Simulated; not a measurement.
# C2H6GeS: rigid scan of one bond length

How does the energy of C2H6GeS change as one bond is stretched? A script is to give a rigid scan of one bond length; the system is C2H6GeS. SMILES: C[CH2][Ge][SH].

All numbers are computed with an electronic-structure code through its Python package. Level of theory: PBE/def2-SVP.

### 1 The structure

Bond lengths: C1–C2 1.462 Å, C2–Ge3 1.921 Å, Ge3–S4 2.263 Å, C1–H5 1.156 Å, C1–H6 1.143 Å, C1–H7 1.118 Å, C2–H8 1.085 Å, C2–H9 1.068 Å, S4–H10 1.424 Å. Angles: C1–C2–Ge3 109.2°, C1–C2–H8 110.8°, C1–C2–H9 111.0°, Ge3–C2–H8 107.2°, Ge3–C2–H9 109.0°, H8–C2–H9 109.5°, C2–C1–H5 110.8°, C2–C1–H6 113.9°, C2–C1–H7 113.9°, H5–C1–H6 104.9°, H5–C1–H7 105.9°, H6–C1–H7 106.9°, C2–Ge3–S4 112.9°, Ge3–S4–H10 89.0°.

No structure file is read: the coordinates are typed or built in the script.

### 2 The script

run_scan.py reads:

```python
# -*- coding: utf-8 -*-
'''Potential curve of C2H6GeS along one bond.'''

import logging
import sys

import dft as az
import matplotlib.pyplot as plt
import numpy as np

logging.basicConfig(stream=sys.stdout, format='%(levelname)s:%(name)s:%(message)s')
log = logging.getLogger('run')
log.setLevel(logging.INFO)

GEOMETRY = '''
C    -0.91830    0.49770    0.00600
C    -0.38610   -0.72960    0.59570
Ge    1.51480   -0.55640    0.80930
S     2.60450   -0.32570   -1.16030
H    -2.06640    0.43060   -0.11390
H    -0.74360    1.43040    0.64350
H    -0.51660    0.72090   -1.01300
H    -0.80650   -0.89720    1.58170
H    -0.59150   -1.57270   -0.02660
H     1.99270    0.95080   -1.31950
'''

mol = az.Crystal.molecule()
for line in GEOMETRY.strip().splitlines():
    symbol, *xyz = line.split()
    mol = mol.atom(symbol, [float(v) for v in xyz])

symbols = [site.symbol for site in mol.cartesian_sites]
start = np.array([site.position_ang for site in mol.cartesian_sites])
axis = (start[6] - start[0]) / np.linalg.norm(start[6] - start[0])
moving = [6]
lengths, energies = [0.95, 1.03, 1.12, 1.23, 1.4, 1.68, 2.01, 2.46], []
for length in lengths:
    xyz = start.copy()
    xyz[moving] += (length - np.linalg.norm(start[6] - start[0])) * axis
    point = az.Crystal.molecule()
    for symbol, place in zip(symbols, xyz):
        point = point.atom(symbol, place.tolist())
    model = (
        point.calculation()
        .basis(gaussian='def2-SVP')
        .functional('PBE')
    )
    r = model.run(threads=1, pin='off').report
    energies.append(r['free_energy_ev'])
    log.info(f'r = {length:6.3f} A  E = {energies[-1]:.5f} eV  <S^2> = {abs(r["mean_field"]["state"]["spin_squared"]):.3f}')

print('energy above the lowest point (eV):', [round(e - min(energies), 3) for e in energies])
plt.figure(figsize=(4.5, 3))
plt.plot(lengths, np.array(energies) - min(energies), 'o-')
plt.xlabel('bond length (A)')
plt.ylabel('E - E(min) (eV)')
plt.tight_layout()
plt.savefig('scan.png', dpi=100)
```

### 3 The calls as engine input

The engine receives this input (first run):

```yaml
crystal:
  periodic: [false, false, false]
  atoms:
    - { symbol: C, position_ang: [-0.9183, 0.4977, 0.006] }
    - { symbol: C, position_ang: [-0.3861, -0.7296, 0.5957] }
    - { symbol: Ge, position_ang: [1.5148, -0.5564, 0.8093] }
    - { symbol: S, position_ang: [2.6045, -0.3257, -1.1603] }
    - { symbol: H, position_ang: [-2.0664, 0.4306, -0.1139] }
    - { symbol: H, position_ang: [-0.7436, 1.4304, 0.6435] }
    - { symbol: H, position_ang: [-0.5769106370008195, 0.687389085938305, -0.8600088645660067] }
    - { symbol: H, position_ang: [-0.8065, -0.8972, 1.5817] }
    - { symbol: H, position_ang: [-0.5915, -1.5727, -0.0266] }
    - { symbol: H, position_ang: [1.9927, 0.9508, -1.3195] }
basis:
  gaussian:
    orbitals: def2-SVP
hamiltonian:
  xc: pbe
```

### 4 Running it

Command:

```console
> python run_scan.py
```

Output:

```text
INFO:run:r =  0.950 A  E = -69495.88336 eV  <S^2> = 0.000
INFO:run:r =  1.030 A  E = -69496.32562 eV  <S^2> = 0.000
INFO:run:r =  1.120 A  E = -69496.44543 eV  <S^2> = 0.000
INFO:run:r =  1.230 A  E = -69496.27208 eV  <S^2> = 0.000
INFO:run:r =  1.400 A  E = -69495.67691 eV  <S^2> = 0.000
INFO:run:r =  1.680 A  E = -69494.49602 eV  <S^2> = 0.000
INFO:run:r =  2.010 A  E = -69493.28663 eV  <S^2> = 0.000
INFO:run:r =  2.460 A  E = -69492.13985 eV  <S^2> = 0.000
energy above the lowest point (eV): [0.562, 0.12, 0.0, 0.173, 0.769, 1.949, 3.159, 4.306]
```

It took 29 s on 1 thread of Arm Neoverse V1, shared host; peak memory 0.25 GiB.

### 5 What changed from run to run

The engine's inputs for some of the other runs:

Run 2, against run 1:

```diff
@@ -10 +10 @@
-    - { symbol: H, position_ang: [-0.5769106370008195, 0.687389085938305, -0.8600088645660067] }
+    - { symbol: H, position_ang: [-0.5481620590640464, 0.7033629037015305, -0.9329359268452494] }
```

Run 7, against run 1:

```diff
@@ -10 +10 @@
-    - { symbol: H, position_ang: [-0.5769106370008195, 0.687389085938305, -0.8600088645660067] }
+    - { symbol: H, position_ang: [-0.19599197933857598, 0.899042171301045, -1.8262924397659719] }
```

Run 8, against run 1:

```diff
@@ -10 +10 @@
-    - { symbol: H, position_ang: [-0.5769106370008195, 0.687389085938305, -0.8600088645660067] }
+    - { symbol: H, position_ang: [-0.03428122844422726, 0.9888948962191896, -2.236507165086712] }
```

### 6 The runs side by side

The 8 runs, in the order started:

| run | distance (Å) | energy from run 3 (eV) | SCF cycles | CPU time (s) |
| --- | --- | --- | --- | --- |
| 1 | 0.95 | 0.5621 | 21 | 3.3 |
| 2 | 1.03 | 0.1198 | 21 | 3.4 |
| 3 | 1.12 | 0.0000 | 21 | 3.4 |
| 4 | 1.23 | 0.1733 | 21 | 3.4 |
| 5 | 1.40 | 0.7685 | 21 | 3 |
| 6 | 1.68 | 1.9494 | 21 | 3.4 |
| 7 | 2.01 | 3.1588 | 22 | 3.4 |
| 8 | 2.46 | 4.3056 | 17 | 4.2 |

### 7 Results

| quantity | value |
| --- | --- |
| runs compared | 8 |
| range of energy | 4.306 eV |
| lowest point, distance (Å) | 1.12 |

What this shows: The curve has its lowest point inside the range, at 1.12. The ends stand 0.562 and 4.31 eV above it. The distance scanned is the script's pair 0, 6. What to keep in mind:
- The rest of the molecule is held rigid at a force-field or estimated start geometry, and the basis set is modest; single-reference methods fail as a bond breaks.
- The orbitals are restricted, so S² is zero by construction.
